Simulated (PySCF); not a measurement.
# C₃H₅ClGeO: core binding energies at several levels of theory

How much do the core binding energies of C₃H₅ClGeO (`O=C=C[C@@H](Cl)[GeH3]`) depend on the level of theory, and what does each level cost?

Computed with PySCF 2.14.0, with density-fitted response routines of our own, on a single molecule in the gas phase. Atoms count from 0, in the outputs and in this text.

### 1 The molecule as given

11 atoms, charge 0, multiplicity 1; geometry from: GFN2-xTB. The atoms were then displaced at random by about 0.01 Å, so the start is not that level's minimum.

Bonds of the start (Å): O0–C1 1.13, C1–C2 1.28, C2–C3 1.52, C3–Cl4 1.83, C3–Ge5 1.95, C2–H6 1.08, C3–H7 1.09, Ge5–H8 1.48, Ge5–H9 1.49, Ge5–H10 1.50.

### 2 Optimising the geometry at PBE0-D3(BJ)/def2-SVP

Job settings and geometry (Å):

```
{"job": {"xc": "PBE0", "basis": "def2-SVP", "d3": "d3bj", "grid": 1, "shake": 0.01, "kind": "geom"}, "charge": 0, "multiplicity": 1}
O     -2.966040     1.573160    -0.794850
C     -2.117390     0.835060    -0.720540
C     -1.104300     0.049430    -0.644660
C     -0.161050     0.038220     0.550530
Cl    -0.603730    -1.376920     1.618160
Ge     1.713160    -0.270750     0.124490
H     -0.915770    -0.696830    -1.397510
H     -0.348380     0.925020     1.161890
H      1.802960    -1.550940    -0.610970
H      2.258230     0.833450    -0.706830
H      2.480420    -0.384740     1.404620
```

Run with:

```sh
OMP_NUM_THREADS=1 python probes_run.py task.json out
```

The driver reads the jobs from task.json and runs them one after another.

Output:

```text
step   0  E = -2728.52556576  max force = 0.062498
step   1  E = -2728.53432474  max force = 0.012651
step   2  E = -2728.53520302  max force = 0.003592
step   3  E = -2728.53529590  max force = 0.001936
step   4  E = -2728.53538485  max force = 0.001829
step   5  E = -2728.53541692  max force = 0.000738
step   6  E = -2728.53542818  max force = 0.000733
step   7  E = -2728.53543501  max force = 0.001274
step   8  E = -2728.53543831  max force = 0.001558
step   9  E = -2728.53544428  max force = 0.000929
step  10  E = -2728.53544344  max force = 0.000594
step  11  E = -2728.53544137  max force = 0.001024
step  12  E = -2728.53544739  max force = 0.000768
step  13  E = -2728.53545165  max force = 0.000318
optimisation converged
```

Run time: 2.1 min. Hardware: 1 thread of Arm Neoverse V1, shared host; peak memory 0.5 GiB.

Relaxation path:

```csv
step,energy from step 0 (eV),largest force component (eV/Å)
0,0.0000,3.2138
1,-0.2383,0.6505
2,-0.2622,0.1847
3,-0.2648,0.0996
4,-0.2672,0.0941
5,-0.2681,0.0379
6,-0.2684,0.0377
7,-0.2686,0.0655
8,-0.2686,0.0801
9,-0.2688,0.0478
10,-0.2688,0.0305
11,-0.2687,0.0527
12,-0.2689,0.0395
13,-0.2690,0.0164
```

Distances of close pairs at the start and the end, largest changes first:

```csv
bond,before (Å),after (Å),change (Å)
Ge5–H8,1.479,1.537,+0.058
Ge5–H9,1.486,1.541,+0.055
Ge5–H10,1.497,1.536,+0.039
C1–C2,1.284,1.322,+0.038
C2–C3,1.523,1.487,-0.036
O0–C1,1.127,1.159,+0.032
C3–Ge5,1.947,1.977,+0.030
C2–H6,1.077,1.094,+0.017
```

The final coordinates are the input of the step that follows.

```csv
at the end point,value
point group (found at 0.08 Å tolerance),C1
"rotational constants (GHz, main isotopes)","2.374, 1.027, 0.747"
dipole moment (D),1.45
```

### 3 Core holes by ΔSCF: SCAN, X2C

Job settings and geometry (Å):

```
{"job": {"kind": "xps"}, "charge": 0, "multiplicity": 1}
O     -2.864303     0.584042    -0.737488
C     -2.061666    -0.250762    -0.690218
C     -1.118079    -1.175172    -0.638674
C     -0.238620    -1.337994     0.549103
Cl    -0.699582    -2.792752     1.548468
Ge     1.657852    -1.564342     0.039007
H     -1.058136    -1.864395    -1.486039
H     -0.330535    -0.477520     1.226070
H      1.729443    -2.752850    -0.933143
H      2.135629    -0.278547    -0.663246
H      2.500338    -1.836260     1.293681
```

Method: delta-SCF UKS SCAN, pcX-2 on the ionised atom, pcseg-1 elsewhere, spin-free X2C.

Output:

```text
ground state, core basis on atom 0 (O), 157 functions
  cycle   1  E = -2747.87534431  |g| = 7.03e-01
  cycle   2  E = -2747.42943916  |g| = 1.69e+00
  cycle   3  E = -2747.93912777  |g| = 3.39e-01
  cycle   4  E = -2747.96592979  |g| = 1.13e-01
  cycle   5  E = -2747.96903930  |g| = 3.49e-02
  cycle   6  E = -2747.96934514  |g| = 1.18e-02
  cycle   7  E = -2747.96937252  |g| = 5.32e-03
  cycle   8  E = -2747.96937552  |g| = 1.35e-03
  cycle   9  E = -2747.96938207  |g| = 2.56e-04
  E(ground) = -2748.11064340 Eh
hole in O 1s of atom 0
  cycle   1  E = -2727.28151569  |g| = 2.22e+00
  cycle   2  E = -2723.13491833  |g| = 3.24e+00
  cycle   3  E = -2726.49953551  |g| = 1.44e+00
  cycle   4  E = -2726.74444256  |g| = 1.28e+00
  cycle   5  E = -2728.06256295  |g| = 2.76e-01
  cycle   6  E = -2728.10791975  |g| = 1.86e-01
  cycle   7  E = -2728.12316911  |g| = 6.94e-02
  cycle   8  E = -2728.12540191  |g| = 3.26e-02
  cycle   9  E = -2728.12595635  |g| = 1.35e-02
  cycle  10  E = -2728.12605201  |g| = 3.58e-03
  cycle  11  E = -2728.12606004  |g| = 1.54e-03
  cycle  12  E = -2728.12606304  |g| = 7.38e-04
  cycle  13  E = -2728.12606425  |g| = 4.34e-04
  E(ion) = -2728.26761361 Eh   <S^2> = 0.7708   hole on atom = 1.000   binding energy = 539.956 eV
ground state, core basis on atom 1 (C), 157 functions
  cycle   1  E = -2747.94445896  |g| = 1.02e-01
  cycle   2  E = -2747.93544430  |g| = 2.26e-01
  cycle   3  E = -2747.94560942  |g| = 2.92e-02
  cycle   4  E = -2747.94574369  |g| = 1.56e-02
  cycle   5  E = -2747.94580783  |g| = 1.45e-03
  cycle   6  E = -2747.94580710  |g| = 3.47e-04
  E(ground) = -2748.09128590 Eh
hole in C 1s of atom 1
  cycle   1  E = -2736.56284421  |g| = 1.50e+00
  cycle   2  E = -2731.75962468  |g| = 2.94e+00
  cycle   3  E = -2735.72053465  |g| = 1.45e+00
  cycle   4  E = -2736.45227241  |g| = 1.10e+00
  cycle   5  E = -2736.93407063  |g| = 6.06e-01
  cycle   6  E = -2737.10577342  |g| = 2.11e-01
  cycle   7  E = -2737.13397685  |g| = 5.82e-02
  cycle   8  E = -2737.13522331  |g| = 3.45e-02
  cycle   9  E = -2737.13602084  |g| = 1.13e-02
  cycle  10  E = -2737.13609953  |g| = 1.33e-02
  cycle  11  E = -2737.13626320  |g| = 7.15e-03
  cycle  12  E = -2737.13637969  |g| = 5.29e-03
  cycle  13  E = -2737.13641536  |g| = 2.17e-03
  cycle  14  E = -2737.13641806  |g| = 9.89e-04
  cycle  15  E = -2737.13641936  |g| = 3.41e-04
  E(ion) = -2737.27902364 Eh   <S^2> = 0.9271   hole on atom = 1.000   binding energy = 294.217 eV
ground state, core basis on atom 2 (C), 157 functions
  cycle   1  E = -2747.94171050  |g| = 6.22e-02
  cycle   2  E = -2747.94118007  |g| = 5.94e-02
  cycle   3  E = -2747.94135382  |g| = 5.08e-02
  cycle   4  E = -2747.94180805  |g| = 1.57e-02
  cycle   5  E = -2747.94186866  |g| = 1.64e-03
  cycle   6  E = -2747.94187133  |g| = 5.31e-04
  cycle   7  E = -2747.94186926  |g| = 1.13e-04
  E(ground) = -2748.08663500 Eh
hole in C 1s of atom 2
  cycle   1  E = -2736.66137832  |g| = 1.52e+00
  cycle   2  E = -2735.36917216  |g| = 2.20e+00
  cycle   3  E = -2736.91660743  |g| = 8.65e-01
  cycle   4  E = -2737.12265303  |g| = 5.46e-01
  cycle   5  E = -2737.23001843  |g| = 1.34e-01
  cycle   6  E = -2737.23657970  |g| = 5.98e-02
  cycle   7  E = -2737.23832458  |g| = 1.52e-02
  cycle   8  E = -2737.23845836  |g| = 4.30e-03
  cycle   9  E = -2737.23847507  |g| = 1.54e-03
  cycle  10  E = -2737.23847672  |g| = 9.40e-04
  cycle  11  E = -2737.23847888  |g| = 3.29e-04
  E(ion) = -2737.38140182 Eh   <S^2> = 0.7723   hole on atom = 1.000   binding energy = 291.304 eV
ground state, core basis on atom 3 (C), 157 functions
  cycle   1  E = -2747.94215034  |g| = 5.84e-02
  cycle   2  E = -2747.94195198  |g| = 3.33e-02
  cycle   3  E = -2747.94155630  |g| = 5.31e-02
  cycle   4  E = -2747.94222151  |g| = 1.09e-02
  cycle   5  E = -2747.94224298  |g| = 1.74e-03
  cycle   6  E = -2747.94224255  |g| = 3.53e-04
  E(ground) = -2748.08558390 Eh
hole in C 1s of atom 3
  cycle   1  E = -2736.60754961  |g| = 1.52e+00
  cycle   2  E = -2734.70768937  |g| = 2.44e+00
  cycle   3  E = -2736.97138026  |g| = 6.80e-01
  cycle   4  E = -2736.95686195  |g| = 7.45e-01
  cycle   5  E = -2737.17766809  |g| = 2.24e-01
  cycle   6  E = -2737.19599196  |g| = 9.49e-02
  cycle   7  E = -2737.20159288  |g| = 2.20e-02
  cycle   8  E = -2737.20189530  |g| = 5.08e-03
  cycle   9  E = -2737.20191747  |g| = 2.19e-03
  cycle  10  E = -2737.20192907  |g| = 1.22e-03
  cycle  11  E = -2737.20192650  |g| = 5.36e-04
  cycle  12  E = -2737.20193056  |g| = 3.86e-04
  E(ion) = -2737.34151866 Eh   <S^2> = 0.7787   hole on atom = 1.000   binding energy = 292.361 eV
ground state, core basis on atom 4 (Cl), 168 functions
  cycle   1  E = -2748.12285920  |g| = 4.87e-01
  cycle   2  E = -2748.12295573  |g| = 5.16e-02
  cycle   3  E = -2748.12274691  |g| = 4.93e-02
  cycle   4  E = -2748.12308367  |g| = 2.05e-02
  cycle   5  E = -2748.12317186  |g| = 7.71e-03
  cycle   6  E = -2748.12318058  |g| = 1.06e-03
  cycle   7  E = -2748.12318430  |g| = 2.40e-04
  E(ground) = -2748.25322854 Eh
hole in Cl 1s of atom 4
  cycle   1  E = -2642.92856818  |g| = 5.47e+00
  cycle   2  E = -2642.76145237  |g| = 2.38e+00
  cycle   3  E = -2636.90696579  |g| = 3.06e+00
  cycle   4  E = -2644.07948998  |g| = 4.74e-01
  cycle   5  E = -2644.06613101  |g| = 5.12e-01
  cycle   6  E = -2644.17419628  |g| = 1.82e-01
  cycle   7  E = -2644.18630421  |g| = 5.84e-02
  cycle   8  E = -2644.18777798  |g| = 1.55e-02
  cycle   9  E = -2644.18789690  |g| = 5.18e-03
  cycle  10  E = -2644.18790925  |g| = 2.47e-03
  cycle  11  E = -2644.18791195  |g| = 8.46e-04
  cycle  12  E = -2644.18791122  |g| = 1.66e-04
  E(ion) = -2644.32537360 Eh   <S^2> = 0.7531   hole on atom = 1.000   binding energy = 2828.021 eV
hole in Cl 2p of atom 4
  cycle   1  E = -2740.06440561  |g| = 1.70e+00
  cycle   2  E = -2739.42360623  |g| = 1.59e+00
  cycle   3  E = -2740.05392154  |g| = 9.03e-01
  cycle   4  E = -2740.49882393  |g| = 3.06e-01
  cycle   5  E = -2740.50589675  |g| = 2.87e-01
  cycle   6  E = -2740.53993848  |g| = 9.63e-02
  cycle   7  E = -2740.54384532  |g| = 2.17e-02
  cycle   8  E = -2740.54406982  |g| = 5.96e-03
  cycle   9  E = -2740.54408537  |g| = 1.68e-03
  cycle  10  E = -2740.54408824  |g| = 4.40e-04
  E(ion) = -2740.68166517 Eh   <S^2> = 0.7532   hole on atom = 1.001   binding energy = 206.033 eV
  2p3/2 = 205.436 eV   2p1/2 = 207.090 eV
```

Run time: 45 s. Hardware: 1 thread of Arm Neoverse V1, shared host; peak memory 0.54 GiB.

The holes in one table. −ε is the ground-state orbital energy:

```csv
hole,stands for,environment,ΔSCF (eV; 2p as the shell's mean),−ε (eV),⟨S²⟩
O1s on O0,O0,carbonyl oxygen,539.96,518.9,0.771
C1s on C1,C1,central carbon of a ketene,294.22 (doubtful),277.4,0.927
C1s on C2,C2,terminal carbon of a ketene,291.30,274.6,0.772
C1s on C3,C3,allylic sp3 CH bonded to Cl and Ge,292.36,276.1,0.779
Cl1s on Cl4,Cl4,chlorine bonded to C,2828.02,2763.4,0.753
Cl2p on Cl4,Cl4,chlorine bonded to C,205.99,193.3,0.753
```

Doubtful: the ion did not converge, its hole moved, or its ⟨S²⟩ is well above 0.75.

With the spin-orbit splitting: Cl4 2p3/2 205.44, 2p1/2 207.09 eV. The table gives each 2p level as the mean over the whole 2p shell (two parts 2p3/2, one part 2p1/2), which differs a little from the single hole in the log.

### 4 Core-electron binding energies: B3LYP, X2C

The job, as its differences from that of step 3:

```diff
@@ -1,2 +1,2 @@
-{"job": {"kind": "xps"}, "charge": 0, "multiplicity": 1}
+{"job": {"kind": "xps", "xc": "B3LYP"}, "charge": 0, "multiplicity": 1}
 O     -2.864303     0.584042    -0.737488
```

Method: delta-SCF UKS B3LYP, pcX-2 on the ionised atom, pcseg-1 elsewhere, spin-free X2C.

Output:

```text
ground state, core basis on atom 0 (O), 157 functions
  cycle   1  E = -2748.00834448  |g| = 7.29e-01
  cycle   2  E = -2747.59225431  |g| = 1.67e+00
  cycle   3  E = -2748.09712195  |g| = 2.42e-01
  cycle   4  E = -2748.11082742  |g| = 8.10e-02
  cycle   5  E = -2748.11231606  |g| = 2.40e-02
  cycle   6  E = -2748.11245139  |g| = 7.52e-03
  cycle   7  E = -2748.11246624  |g| = 2.11e-03
  cycle   8  E = -2748.11246596  |g| = 3.19e-04
  E(ground) = -2748.11613189 Eh
hole in O 1s of atom 0
  cycle   1  E = -2727.43687107  |g| = 2.23e+00
  cycle   2  E = -2725.36095828  |g| = 2.62e+00
  cycle   3  E = -2727.51031997  |g| = 1.02e+00
  cycle   4  E = -2727.87467113  |g| = 8.03e-01
  cycle   5  E = -2728.25899000  |g| = 1.48e-01
  cycle   6  E = -2728.27418402  |g| = 4.98e-02
  cycle   7  E = -2728.27534354  |g| = 2.71e-02
  cycle   8  E = -2728.27569832  |g| = 8.28e-03
  cycle   9  E = -2728.27573826  |g| = 3.38e-03
  cycle  10  E = -2728.27574532  |g| = 9.55e-04
  cycle  11  E = -2728.27574540  |g| = 3.51e-04
  E(ion) = -2728.27942975 Eh   <S^2> = 0.7597   hole on atom = 1.000   binding energy = 539.784 eV
ground state, core basis on atom 1 (C), 157 functions
  cycle   1  E = -2748.09052652  |g| = 7.83e-02
  cycle   2  E = -2748.08720895  |g| = 1.48e-01
  cycle   3  E = -2748.09124093  |g| = 1.99e-02
  cycle   4  E = -2748.09127957  |g| = 1.32e-02
  cycle   5  E = -2748.09132337  |g| = 9.20e-04
  cycle   6  E = -2748.09132722  |g| = 2.10e-04
  E(ground) = -2748.09522640 Eh
hole in C 1s of atom 1
  cycle   1  E = -2736.70909302  |g| = 1.50e+00
  cycle   2  E = -2732.97892772  |g| = 2.76e+00
  cycle   3  E = -2736.48141369  |g| = 1.13e+00
  cycle   4  E = -2736.94034827  |g| = 8.54e-01
  cycle   5  E = -2737.21333502  |g| = 3.35e-01
  cycle   6  E = -2737.26126443  |g| = 1.24e-01
  cycle   7  E = -2737.26914473  |g| = 3.85e-02
  cycle   8  E = -2737.26994539  |g| = 1.52e-02
  cycle   9  E = -2737.27011467  |g| = 6.46e-03
  cycle  10  E = -2737.27015474  |g| = 2.22e-03
  cycle  11  E = -2737.27017107  |g| = 1.31e-03
  cycle  12  E = -2737.27017880  |g| = 6.95e-04
  cycle  13  E = -2737.27017842  |g| = 1.98e-04
  E(ion) = -2737.27407172 Eh   <S^2> = 0.7940   hole on atom = 1.000   binding energy = 294.459 eV
ground state, core basis on atom 2 (C), 157 functions
  cycle   1  E = -2748.08663768  |g| = 4.45e-02
  cycle   2  E = -2748.08644995  |g| = 3.33e-02
  cycle   3  E = -2748.08651649  |g| = 2.94e-02
  cycle   4  E = -2748.08670973  |g| = 9.19e-03
  cycle   5  E = -2748.08672502  |g| = 8.95e-04
  cycle   6  E = -2748.08672531  |g| = 2.31e-04
  E(ground) = -2748.09064529 Eh
hole in C 1s of atom 2
  cycle   1  E = -2736.81013351  |g| = 1.53e+00
  cycle   2  E = -2735.85306983  |g| = 2.04e+00
  cycle   3  E = -2737.17022614  |g| = 7.18e-01
  cycle   4  E = -2737.29895048  |g| = 4.63e-01
  cycle   5  E = -2737.37562983  |g| = 8.96e-02
  cycle   6  E = -2737.37869497  |g| = 3.25e-02
  cycle   7  E = -2737.37918762  |g| = 8.63e-03
  cycle   8  E = -2737.37922891  |g| = 1.92e-03
  cycle   9  E = -2737.37923086  |g| = 7.92e-04
  cycle  10  E = -2737.37923216  |g| = 3.83e-04
  E(ion) = -2737.38315075 Eh   <S^2> = 0.7616   hole on atom = 1.000   binding energy = 291.366 eV
ground state, core basis on atom 3 (C), 157 functions
  cycle   1  E = -2748.08606018  |g| = 4.50e-02
  cycle   2  E = -2748.08590224  |g| = 3.31e-02
  cycle   3  E = -2748.08604119  |g| = 2.33e-02
  cycle   4  E = -2748.08615754  |g| = 8.77e-03
  cycle   5  E = -2748.08617478  |g| = 1.29e-03
  cycle   6  E = -2748.08617473  |g| = 2.15e-04
  E(ground) = -2748.08992772 Eh
hole in C 1s of atom 3
  cycle   1  E = -2736.75775473  |g| = 1.53e+00
  cycle   2  E = -2735.44926466  |g| = 2.23e+00
  cycle   3  E = -2737.24458376  |g| = 4.75e-01
  cycle   4  E = -2737.24856969  |g| = 4.90e-01
  cycle   5  E = -2737.33908356  |g| = 1.16e-01
  cycle   6  E = -2737.34476194  |g| = 2.13e-02
  cycle   7  E = -2737.34496892  |g| = 8.65e-03
  cycle   8  E = -2737.34501399  |g| = 2.04e-03
  cycle   9  E = -2737.34501739  |g| = 8.99e-04
  cycle  10  E = -2737.34502057  |g| = 5.57e-04
  cycle  11  E = -2737.34502034  |g| = 1.67e-04
  E(ion) = -2737.34870573 Eh   <S^2> = 0.7646   hole on atom = 1.000   binding energy = 292.284 eV
ground state, core basis on atom 4 (Cl), 168 functions
  cycle   1  E = -2748.26879828  |g| = 2.65e-01
  cycle   2  E = -2748.26883912  |g| = 5.17e-02
  cycle   3  E = -2748.26865727  |g| = 4.71e-02
  cycle   4  E = -2748.26907843  |g| = 1.54e-02
  cycle   5  E = -2748.26913189  |g| = 5.40e-03
  cycle   6  E = -2748.26913790  |g| = 1.20e-03
  cycle   7  E = -2748.26913905  |g| = 1.78e-04
  E(ground) = -2748.27301994 Eh
hole in Cl 1s of atom 4
  cycle   1  E = -2643.16523155  |g| = 5.52e+00
  cycle   2  E = -2643.25278975  |g| = 2.31e+00
  cycle   3  E = -2641.85302465  |g| = 2.05e+00
  cycle   4  E = -2644.33686412  |g| = 3.83e-01
  cycle   5  E = -2644.35472475  |g| = 3.90e-01
  cycle   6  E = -2644.41777156  |g| = 1.51e-01
  cycle   7  E = -2644.42720848  |g| = 4.77e-02
  cycle   8  E = -2644.42805503  |g| = 1.36e-02
  cycle   9  E = -2644.42814588  |g| = 4.82e-03
  cycle  10  E = -2644.42815693  |g| = 1.80e-03
  cycle  11  E = -2644.42815836  |g| = 3.11e-04
  E(ion) = -2644.43210088 Eh   <S^2> = 0.7515   hole on atom = 1.000   binding energy = 2825.655 eV
hole in Cl 2p of atom 4
  cycle   1  E = -2740.23061558  |g| = 1.66e+00
  cycle   2  E = -2739.88784028  |g| = 1.47e+00
  cycle   3  E = -2740.50402822  |g| = 6.03e-01
  cycle   4  E = -2740.68603090  |g| = 2.21e-01
  cycle   5  E = -2740.69436543  |g| = 1.76e-01
  cycle   6  E = -2740.70702351  |g| = 4.82e-02
  cycle   7  E = -2740.70796543  |g| = 9.80e-03
  cycle   8  E = -2740.70801376  |g| = 2.41e-03
  cycle   9  E = -2740.70801684  |g| = 1.03e-03
  cycle  10  E = -2740.70801592  |g| = 2.66e-04
  E(ion) = -2740.71194456 Eh   <S^2> = 0.7540   hole on atom = 1.001   binding energy = 205.747 eV
  2p3/2 = 205.039 eV   2p1/2 = 206.695 eV
```

Run time: 75 s. Hardware: 1 thread of Arm Neoverse V1, shared host; peak memory 0.83 GiB.

Binding energies by hole, beside the orbital energy of the ground state; the difference holds orbital relaxation and, for a density functional, its self-interaction error:

```csv
hole,stands for,environment,ΔSCF (eV; 2p as the shell's mean),−ε (eV),⟨S²⟩
O1s on O0,O0,carbonyl oxygen,539.78,523.2,0.760
C1s on C1,C1,central carbon of a ketene,294.46,280.8,0.794
C1s on C2,C2,terminal carbon of a ketene,291.37,277.9,0.762
C1s on C3,C3,allylic sp3 CH bonded to Cl and Ge,292.28,279.4,0.765
Cl1s on Cl4,Cl4,chlorine bonded to C,2825.66,2771.9,0.751
Cl2p on Cl4,Cl4,chlorine bonded to C,205.59,196.1,0.754
```

With the spin-orbit splitting: Cl4 2p3/2 205.04, 2p1/2 206.70 eV. The table gives each 2p level as the mean over the whole 2p shell (two parts 2p3/2, one part 2p1/2), which differs a little from the single hole in the log.

(Part 1 of 4 ends here.)
